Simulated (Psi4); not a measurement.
# C3H5Br (allyl bromide) at BLYP/6-31G(d) (spherical functions), part 2 of 2

Psi4 1.11.

## (3) The distorted shape: energy and gradient at BLYP/6-31G(d) (spherical functions)

Contents of calc.py:

```python
import psi4

psi4.set_memory(2200000000)
psi4.set_num_threads(1)
psi4.set_output_file('psi4.out', False)

mol = psi4.geometry("""
C
C 1 2.9165
C 2 1.478375 1 123.36733
Br 3 1.961572 2 110.82344 1 116.3733
H 1 1.083298 2 121.46376 3 178.81912
H 1 1.085399 5 117.10331 2 179.97323
H 2 1.086459 3 116.31482 4 -63.97894
H 3 1.087681 2 112.44441 7 177.51508
H 3 1.08873 8 110.01517 2 126.40479
units angstrom
symmetry c1
no_reorient
no_com
""")

options = {'puream': True, 'e_convergence': 1e-09, 'd_convergence': 1e-06, 'scf_type': 'pk', 'dft_radial_points': 99, 'dft_spherical_points': 590, 'maxiter': 100, 'soscf': True, 'soscf_start_convergence': 0.001}
psi4.set_options(options)

energy_value, wavefunction = psi4.gradient("blyp/6-31G*", return_wfn=True)
print('gradient / Eh bohr^-1')
print(energy_value.np.round(6))
print(f'energy = {wavefunction.energy():.10f} Eh')
```

The run is started by

```bash
$ python calc.py
```

psi4.out:

```text
Psi4 1.11 release

gradient() will perform analytic gradient computation.

   => Loading Basis Set <=

    Name: 6-31G*
    Role: ORBITAL
    Keyword: BASIS

         ---------------------------------------------------------
                                   SCF
                              RKS Reference
                        1 Threads,   2098 MiB Core
         ---------------------------------------------------------

  ==> Geometry <==

    Molecular point group: c1
    Full point group: C1

    Geometry (in Angstrom), charge = 0, multiplicity = 1:

       Center              X                  Y                   Z               Mass
    ------------   -----------------  -----------------  -----------------  -----------------
         C           -1.073553715986     1.044804360216    -3.901650285816    12.000000000000
         C           -1.073553715986     1.044804360216    -0.985150285816    12.000000000000
         C           -1.073553715986    -0.189877686645    -0.172037204023    12.000000000000
         BR           0.569062229149    -0.324300877051     0.891686432008    78.918337600000
         H           -1.092596670458     1.968629326115    -4.467087598939     1.007825032230
         H           -1.054918890210     0.118873790776    -4.467685896926     1.007825032230
         H           -1.079540792794     1.982667288256    -0.436724865361     1.007825032230
         H           -1.110964254275    -1.089219777521    -0.782638721352     1.007825032230
         H           -1.874874626708    -0.206149839556     0.564816260364     1.007825032230

  Running in c1 symmetry.

  Rotational constants: A =      0.42727  B =      0.04309  C =      0.04156 [cm^-1]
  Rotational constants: A =  12809.13896  B =   1291.73183  C =   1245.88637 [MHz]
  Nuclear repulsion =  194.594978444979262

  Charge       = 0
  Multiplicity = 1
  Electrons    = 58
  Nalpha       = 29
  Nbeta        = 29

  ==> Algorithm <==

  SCF Algorithm Type is PK.
  DIIS enabled.
  MOM disabled.
  Fractional occupation disabled.
  Guess Type is SAD.
  Energy threshold   = 1.00e-09
  Density threshold  = 1.00e-06
  Integral threshold = 1.00e-12

  ==> Primary Basis <==

  Basis Set: 6-31G*
    Blend: 6-31G*
    Number of shells: 40
    Number of basis functions: 84
    Number of Cartesian functions: 90
    Spherical Harmonics?: true
    Max angular momentum: 2

  ==> DFT Potential <==

   => LibXC <=

    Version 7.1.2

   => Composite Functional: BLYP <=

    BLYP GGA Exchange-Correlation Functional

    Deriv               =              1
    GGA                 =           TRUE
    Meta                =          FALSE

    Exchange Hybrid     =          FALSE
    MP2 Hybrid          =          FALSE

   => Exchange Functionals <=

    1.0000     XC_GGA_X_B88

   => Correlation Functionals <=

    1.0000     XC_GGA_C_LYP

   => LibXC Density Thresholds  <==

    XC_GGA_C_LYP:  1.00E-14
    XC_GGA_X_B88:  1.00E-15

   => Molecular Quadrature <=

    Radial Scheme          =       TREUTLER
    Pruning Scheme         =           NONE
    Nuclear Scheme         =       TREUTLER

    Blocking Scheme        =         OCTREE
    BS radius alpha        =              1
    Pruning alpha          =              1
    Radial Points          =             99
    Spherical Points       =            590
    Total Points           =         498310
    Total Blocks           =           3605
    Max Points             =            256
    Max Functions          =             73
    Weights Tolerance      =       1.00E-15

  ==> Integral Setup <==

  Using in-core PK algorithm.
   Calculation information:
      Number of atoms:                   9
      Number of AO shells:              40
      Number of primitives:            108
      Number of atomic orbitals:        90
      Number of basis functions:        84

      Integral cutoff                 1.00e-12
      Number of threads:                 1

  Performing in-core PK
  Using 12748470 doubles for integral storage.
  We computed 259222 shell quartets total.
  Whereas there are 336610 unique shell quartets.

  ==> DiskJK: Disk-Based J/K Matrices <==

    J tasked:                  Yes
    K tasked:                   No
    wK tasked:                  No
    Memory [MiB]:              795
    Schwarz Cutoff:          1E-12

  Cached 100.0% of DFT collocation blocks in 0.760 [GiB].

  Minimum eigenvalue in the overlap matrix is 9.8152416429E-03.
  Reciprocal condition number of the overlap matrix is 2.1269938886E-03.
    Using symmetric orthogonalization.

  ==> Pre-Iterations <==

  SCF Guess: Superposition of Atomic Densities via on-the-fly atomic UHF (no occupation information).

   -------------------------
    Irrep   Nso     Nmo
   -------------------------
     A         84      84
   -------------------------
    Total      84      84
   -------------------------

  ==> Iterations <==

                        Total Energy        Delta E     RMS |[F,P]|

   @RKS iter SAD: -2688.66974781403633   -2.68867e+03   0.00000e+00
   @RKS iter   1: -2690.22200614714484   -1.55226e+00   1.93837e-02 DIIS/ADIIS
   @RKS iter   2: -2689.53956641041941    6.82440e-01   2.13277e-02 DIIS/ADIIS
   @RKS iter   3: -2689.09063117446749    4.48935e-01   1.45653e-02 DIIS/ADIIS
   @RKS iter   4: -2690.62073433578280   -1.53010e+00   4.90471e-03 DIIS/ADIIS
   @RKS iter   5: -2690.16287728882526    4.57857e-01   9.51967e-03 DIIS/ADIIS
   @RKS iter   6: -2690.72062971495552   -5.57752e-01   2.52719e-03 DIIS/ADIIS
   @RKS iter   7: -2690.76262540378002   -4.19957e-02   1.89080e-03 DIIS/ADIIS
   @RKS iter   8: -2690.77997422867702   -1.73488e-02   1.03058e-03 DIIS/ADIIS
   @RKS iter   9: -2690.73677743726421    4.31968e-02   2.38566e-03 DIIS/ADIIS
[... 50 lines of further cycles ...]
   @RKS iter  60: -2690.78031907949571   -3.01898e-02   6.50594e-04 DIIS/ADIIS
   @RKS iter  61: -2690.78238794621439   -2.06887e-03   7.97729e-04 SOKS, nmicro=5
   @RKS iter  62: -2690.78535311398218   -2.96517e-03   1.06443e-04 SOKS, nmicro=5
   @RKS iter  63: -2690.78556312214414   -2.10008e-04   3.09685e-05 SOKS, nmicro=5
   @RKS iter  64: -2690.78556818879679   -5.06665e-06   9.57542e-06 SOKS, nmicro=5
   @RKS iter  65: -2690.78556870656485   -5.17768e-07   2.95081e-06 SOKS, nmicro=5
   @RKS iter  66: -2690.78556876426228   -5.76974e-08   1.14877e-06 SOKS, nmicro=5
   @RKS iter  67: -2690.78556877124220   -6.97992e-09   4.54509e-07 SOKS, nmicro=5
   @RKS iter  68: -2690.78556877244455   -1.20235e-09   2.02475e-07 SOKS, nmicro=5
   @RKS iter  69: -2690.78556877265692   -2.12367e-10   8.05413e-08 SOKS, nmicro=conv
  Energy and wave function converged.

  ==> Post-Iterations <==

   Electrons on quadrature grid:
      Ntotal   =   58.0000005053 ; deviation = 5.053e-07

    Orbital Energies [Eh]
    ---------------------

    Doubly Occupied:

       1A   -481.081314     2A    -61.825473     3A    -55.754590
       4A    -55.750692     5A    -55.750408     6A     -9.986108
       7A     -9.983630     8A     -9.977153     9A     -8.400260
      10A     -6.282701    11A     -6.269653    12A     -6.268720
      13A     -2.468798    14A     -2.465562    15A     -2.464881
      16A     -2.455195    17A     -2.455185    18A     -0.745547
      19A     -0.645254    20A     -0.585319    21A     -0.530213
      22A     -0.419202    23A     -0.377692    24A     -0.368172
      25A     -0.358634    26A     -0.244529    27A     -0.235892
      28A     -0.224667    29A     -0.158176

    Virtual:

      30A     -0.154341    31A     -0.140538    32A     -0.014291
      33A      0.084849    34A      0.099506    35A      0.105662
      36A      0.139848    37A      0.149707    38A      0.200285
      39A      0.250140    40A      0.314188    41A      0.316119
      42A      0.324629    43A      0.419015    44A      0.448773
      45A      0.483476    46A      0.500813    47A      0.502120
      48A      0.527994    49A      0.549129    50A      0.568928
      51A      0.594158    52A      0.601363    53A      0.642804
      54A      0.701183    55A      0.711521    56A      0.758229
      57A      0.789057    58A      0.810977    59A      0.839028
      60A      0.866871    61A      0.880315    62A      0.955364
      63A      0.986279    64A      1.275165    65A      1.413006
      66A      1.514192    67A      1.603801    68A      1.614610
      69A      1.635155    70A      1.654969    71A      1.821637
      72A      1.871079    73A      1.985098    74A      1.987209
      75A      2.104864    76A      2.143128    77A      2.177173
      78A      2.266160    79A      2.520360    80A      4.590347
      81A      4.596639    82A      4.649708    83A      4.661681
      84A      4.822211

    Final Occupation by Irrep:
              A
    DOCC [    29 ]
    NA   [    29 ]
    NB   [    29 ]

  @RKS Final Energy: -2690.78556877265692

   => Energetics <=

    Nuclear Repulsion Energy =            194.5949784449792617
    One-Electron Energy =               -4124.7804932186299993
    Two-Electron Energy =                1348.4986667007869983
    DFT Exchange-Correlation Energy =    -109.0987206997932759
    Empirical Dispersion Energy =           0.0000000000000000
    VV10 Nonlocal Energy =                  0.0000000000000000
    Total Energy =                      -2690.7855687726569158

Computation Completed

Properties will be evaluated at   0.000000,   0.000000,   0.000000 [a0]

Properties computed using the SCF density matrix

 Multipole Moments:

 ------------------------------------------------------------------------------------
     Multipole            Electronic (a.u.)      Nuclear  (a.u.)        Total (a.u.)
 ------------------------------------------------------------------------------------

 L = 1.  Multiply by 2.5417464519 to convert [e a0] to [Debye]
 Dipole X            :         10.4170122          -10.6196639           -0.2026517
 Dipole Y            :         -5.5358415            5.3340473           -0.2017942
 Dipole Z            :         16.4855809          -16.5035874           -0.0180065
 Magnitude           :                                                    0.2865533

 ------------------------------------------------------------------------------------

	total time  =         95 seconds =       1.58 minutes

         ------------------------------------------------------------
                                   SCF GRAD
         ------------------------------------------------------------

  ==> Geometry <==

    Molecular point group: c1
    Full point group: C1

    Geometry (in Angstrom), charge = 0, multiplicity = 1:

       Center              X                  Y                   Z               Mass
    ------------   -----------------  -----------------  -----------------  -----------------
         C           -1.073553715986     1.044804360216    -3.901650285816    12.000000000000
         C           -1.073553715986     1.044804360216    -0.985150285816    12.000000000000
         C           -1.073553715986    -0.189877686645    -0.172037204023    12.000000000000
         BR           0.569062229149    -0.324300877051     0.891686432008    78.918337600000
         H           -1.092596670458     1.968629326115    -4.467087598939     1.007825032230
         H           -1.054918890210     0.118873790776    -4.467685896926     1.007825032230
         H           -1.079540792794     1.982667288256    -0.436724865361     1.007825032230
         H           -1.110964254275    -1.089219777521    -0.782638721352     1.007825032230
         H           -1.874874626708    -0.206149839556     0.564816260364     1.007825032230

  Nuclear repulsion =  194.594978444979262

  ==> Basis Set <==

  Basis Set: 6-31G*
    Blend: 6-31G*
    Number of shells: 40
    Number of basis functions: 84
    Number of Cartesian functions: 90
    Spherical Harmonics?: true
    Max angular momentum: 2

  ==> DirectJKGrad: Integral-Direct SCF Gradients <==

    Gradient:                    1
    J tasked:                  Yes
    K tasked:                   No
    wK tasked:                  No
    Integrals threads:           1
    Schwarz Cutoff:          1E-12

  ==> DFT Potential <==

   => LibXC <=

    Version 7.1.2

   => Composite Functional: BLYP <=

    BLYP GGA Exchange-Correlation Functional

    Deriv               =              1
    GGA                 =           TRUE
    Meta                =          FALSE

    Exchange Hybrid     =          FALSE
    MP2 Hybrid          =          FALSE

   => Exchange Functionals <=

    1.0000     XC_GGA_X_B88

   => Correlation Functionals <=

    1.0000     XC_GGA_C_LYP

   => LibXC Density Thresholds  <==

    XC_GGA_C_LYP:  1.00E-14
    XC_GGA_X_B88:  1.00E-15

   => Molecular Quadrature <=

    Radial Scheme          =       TREUTLER
    Pruning Scheme         =           NONE
    Nuclear Scheme         =       TREUTLER

    Blocking Scheme        =         OCTREE
    BS radius alpha        =              1
    Pruning alpha          =              1
    Radial Points          =             99
    Spherical Points       =            590
    Total Points           =         498310
    Total Blocks           =           3605
    Max Points             =            256
    Max Functions          =             73
    Weights Tolerance      =       1.00E-15

  -Total Gradient:
     Atom            X                  Y                   Z
    ------   -----------------  -----------------  -----------------
       1        0.017364798269     0.002034188982    -0.016504948641
       2       -0.005949599154     0.013519673233    -0.003163362918
       3        0.010816054038    -0.014069021802     0.001550909193
       4       -0.017291520137    -0.002310639524    -0.007920867201
       5       -0.007287272100    -0.003122364608     0.019073096824
       6       -0.007473591088     0.001513087664     0.018703770782
       7       -0.002267602474    -0.005224181721    -0.014846902874
       8       -0.000399546932     0.006905708754     0.007990940360
       9        0.012485734972     0.000755874457    -0.004882309824

	total time  =          3 seconds =       0.05 minutes
```

The script printed:

```text
gradient / Eh bohr^-1
[[ 0.017365  0.002034 -0.016505]
 [-0.00595   0.01352  -0.003163]
 [ 0.010816 -0.014069  0.001551]
 [-0.017292 -0.002311 -0.007921]
 [-0.007287 -0.003122  0.019073]
 [-0.007474  0.001513  0.018704]
 [-0.002268 -0.005224 -0.014847]
 [-0.0004    0.006906  0.007991]
 [ 0.012486  0.000756 -0.004882]]
energy = -2690.7855687727 Eh
```

Wall time 100 s (1 thread of Intel Xeon 6975P-C (Granite Rapids), shared host); peak memory 1.1 GiB.

## (4) Results

The summary covers parts 1 to 2.

At BLYP/6-31G* (spherical functions):

| quantity | value |
| --- | --- |
| first shape: total energy | -2691.10307 Eh |
| first shape: dipole moment | 2.14 D |
| first shape: HOMO energy | -6.12 eV |
| first shape: LUMO energy | -1.31 eV |
| first shape: HOMO–LUMO gap | 4.81 eV |
| distorted shape: total energy | -2690.78557 Eh |
| distorted shape: dipole moment | 0.73 D |
| distorted shape: HOMO energy | -4.30 eV |
| distorted shape: LUMO energy | -4.20 eV |
| distorted shape: HOMO–LUMO gap | 0.10 eV |
| distorted shape: largest force on an atom | 1.236 eV/Å |
| energy change with the C1–C2 bond stretched from 1.326 to 2.917 Å | 8.640 eV |

In words: One bond (distorted shape) is far stretched, which a spin-restricted single reference describes badly; a broken-symmetry solution may lie lower. With the C1–C2 bond stretched from 1.326 to 2.917 Å the energy rises by 8.64 eV (834 kJ/mol). The first shape isn't relaxed at this level, so the change isn't measured from a minimum. A restricted reference can't describe the breaking bond well at this length.
